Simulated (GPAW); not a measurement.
## GeOs in GPAW: the effect of dispersion

Crystal: GeOs.

```
Ge Os
1.0
     1.82595    1.05421    2.73415
    -1.82595    1.05421    2.73415
     0.00000   -2.10843    2.73415
Ge Os
1 1
Cartesian
  0.0000 0.0000 4.1012
  0.0000 0.0000 0.0000
```

The cell was built by a generator and needn't be a form met in nature.

Alike in all runs:

- Program: GPAW 26.7.0
- Task: relaxation of cell and atoms
- Functional: PBE
- Potentials or basis: GPAW PAW data sets (gpaw-data 1.2.1)
- Cutoff: 600 eV
- Basis: pw
- k mesh: 9 × 9 × 9
- Occupations: fermi-dirac, width 0.05 eV
- Spin: no spin polarisation

Each run relaxes the cell or the atoms first.

```tsv
dispersion	relaxed volume (Å³/atom)
none	?
D3(BJ)	13.85
D4	13.87
```

Task: What does the run with dispersion none give?

Result: Relaxed volume 14.22 Å³/atom.

Caveats: the real-space grid changes only in steps as the cell moves; pairwise dispersion overbinds metals, which lowers pressure and volume (some runs).

Wall times with 2 atoms in the input: PBE+D3(BJ) cell relaxation, 4.4 min; PBE+D4 cell relaxation, 4.6 min; PBE cell relaxation, 4.6 min. They ran on one thread of Arm Neoverse V1. This isn't a like-for-like benchmark. The hosts were shared with other jobs, which can slow a run.
